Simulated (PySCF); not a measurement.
# BBr2Cl (dibromo(chloro)borane) at 5 levels

Wanted: a comparison of 5 runs (HF/STO-3G, HF/3-21G, HF/def2-SVP, PBE0/def2-SVP, B3LYP/def2-TZVP) of BBr2Cl (dibromo(chloro)borane). Input form: a Python script.

The calculation is run with PySCF 2.14.0.

**1. The system as given**

The species is BBr2Cl (4 atoms), meant as a singlet with charge 0. SMILES: `ClB(Br)Br`. Geometry: relaxed at PBE0-D4/def2-TZVP.

Bond lengths: Cl1–B2 1.732 Å, B2–Br3 1.899 Å, B2–Br4 1.899 Å. Angles: Cl1–B2–Br3 120.0°, Cl1–B2–Br4 120.0°, Br3–B2–Br4 119.9°.

**2. Energy and gradient at HF/STO-3G (run 1)**

The input, calc.py:

```python
import pyscf.grad
from pyscf import gto

mol = gto.M(
    atom='Cl -0.203300 -1.644940 0.633550; B -0.004820 -0.039040 0.015030; Br 1.283490 1.123730 0.785650; Br -1.075360 0.560270 -1.434250',
    basis='sto-3g',
    max_memory=1860,
    charge=0,
    verbose=4,
)

hf = mol.RHF()
hf.conv_tol = 1e-10
hf.kernel()
if not hf.converged:
    hf = hf.newton().run(hf.mo_coeff, hf.mo_occ)

etot = hf.e_tot
print(f'total energy: {etot:.8f} hartree')
grad = hf.Gradients().kernel()
dip = hf.dip_moment()
pop, q = hf.mulliken_pop()
```

Launch:

```
$ OMP_NUM_THREADS=1 python calc.py
```

Output:

```text
PySCF version 2.14.0

[... 56 lines left out ...]
converged SCF energy = -5568.40822026114
total energy: -5568.40822026 hartree
[... 10 lines left out ...]
Dipole moment(X, Y, Z, Debye):  0.07613,  0.61587, -0.23721
[... 55 lines left out ...]
charge of    3Br =     -0.02106
```

Wall time 2.6 s (1 thread of Arm Neoverse V2, shared host); peak memory 0.12 GiB.

**3. Energy and forces at HF/3-21G (run 2)**

The input, mol.xyz:

```xyz
4

Cl    -0.203300    -1.644940     0.633550
B     -0.004820    -0.039040     0.015030
Br     1.283490     1.123730     0.785650
Br    -1.075360     0.560270    -1.434250
```

The input, calc.py:

```python
# ClB(Br)Br
from pyscf import gto

mol = gto.M(
    atom='mol.xyz',
    spin=0,
    max_memory=1860,
    basis='3-21g',
    verbose=4,
)

myscf = mol.RHF()
myscf.conv_tol = 1e-10
myscf.kernel()
if not myscf.converged:
    myscf = myscf.newton().run(myscf.mo_coeff, myscf.mo_occ)

e_tot = myscf.e_tot
print(f'total energy: {e_tot:.8f} hartree')
grad = myscf.nuc_grad_method().kernel()
dip = myscf.dip_moment()
pop, q = myscf.mulliken_pop()
```

Launch:

```
$ OMP_NUM_THREADS=1 python calc.py
```

Output:

```text
PySCF version 2.14.0

[... 58 lines left out ...]
converged SCF energy = -5602.02217256385
total energy: -5602.02217256 hartree
[... 10 lines left out ...]
Dipole moment(X, Y, Z, Debye):  0.06641,  0.53720, -0.20691
[... 71 lines left out ...]
charge of    3Br =      0.02945
```

It took 2.7 s on 1 thread of Arm Neoverse V2, shared host; peak memory 0.14 GiB.

Runs 3 to 4 aren't shown in full; the table further down has their settings and results.

**4. Energy and gradient at B3LYP/def2-TZVP (run 5)**

The input, job.py:

```python
from pyscf import gto, dft

system = gto.Mole()
system.atom = '''
Cl    -0.203300    -1.644940     0.633550
B     -0.004820    -0.039040     0.015030
Br     1.283490     1.123730     0.785650
Br    -1.075360     0.560270    -1.434250
'''
system.charge = 0
system.basis = 'def2-tzvp'
system.max_memory = 1860
system.verbose = 3
system.build()

mf = dft.RKS(system)
mf.xc = 'b3lyp'
mf.conv_tol = 1e-10
mf.grids.level = 5
mf.kernel()
if not mf.converged:
    mf = mf.newton().run(mf.mo_coeff, mf.mo_occ)

e_tot = mf.e_tot
print(f'total energy: {e_tot:.8f} hartree')
grad = mf.nuc_grad_method().kernel()
mf.analyze()
```

Launch:

```
$ OMP_NUM_THREADS=1 python job.py
```

Output:

```text
converged SCF energy = -5633.56271852124
[... 12 lines left out ...]
MO #4   energy= -62.5266577208965  occ= 2
[... 19 lines left out ...]
MO #24  energy= -6.53649868342066  occ= 2
[... 19 lines left out ...]
MO #44  energy= -0.329412345408456 occ= 2
[... 19 lines left out ...]
MO #64  energy= 0.288766133663394  occ= 0
[... 19 lines left out ...]
MO #84  energy= 0.902805491699073  occ= 0
[... 19 lines left out ...]
MO #104 energy= 1.49330006116246   occ= 0
[... 19 lines left out ...]
MO #124 energy= 1.90936209713101   occ= 0
[... 19 lines left out ...]
MO #144 energy= 2.7903167106683    occ= 0
[... 19 lines left out ...]
MO #164 energy= 25.1239411719462   occ= 0
[... 5 lines left out ...]
Dipole moment(X, Y, Z, Debye): -0.00430, -0.03493,  0.01346
```

It took 97 s on 1 thread of Arm Neoverse V2, shared host; peak memory 2 GiB.

**5. The series**

```
run            level  integration grid   energy (Eh)  dipole moment (D)  HOMO energy (eV)  LUMO energy (eV)  wall time
  1        HF/STO-3G                 –  -5568.408220               0.66             -9.25              4.94      2.6 s
  2         HF/3-21G                 –  -5602.022173               0.58            -11.39              1.51      2.7 s
  3      HF/def2-SVP                 –  -5628.335170               0.10            -11.34              1.90      8.4 s
  4    PBE0/def2-SVP                 5  -5631.910396               0.07             -8.33             -1.77       27 s
  5  B3LYP/def2-TZVP                 5  -5633.562719               0.04             -8.16             -2.11       97 s
```

**6. Summary of results**

| quantity | value |
| --- | --- |
| run 5: total energy | -5633.56272 Eh |
| run 5: dipole moment | 0.04 D |
| run 5: HOMO energy | -8.16 eV |
| run 5: LUMO energy | -2.11 eV |
| run 5: HOMO–LUMO gap | 6.05 eV |
| run 5: largest force on an atom | 0.299 eV/Å |

What this shows: The dipole moment (its size) runs from 0.04 D (B3LYP/def2-TZVP) to 0.66 D (HF/STO-3G). The two ends differ in method and basis. The two dipoles point in opposite directions. The HOMO–LUMO gap runs from 6.05 eV (B3LYP/def2-TZVP) to 14.19 eV (HF/STO-3G). Totals of different functionals can't be ranked against each other. In run 1 the basis is minimal, so the values are rough. All runs together took 2.3 min, the longest 97 s.
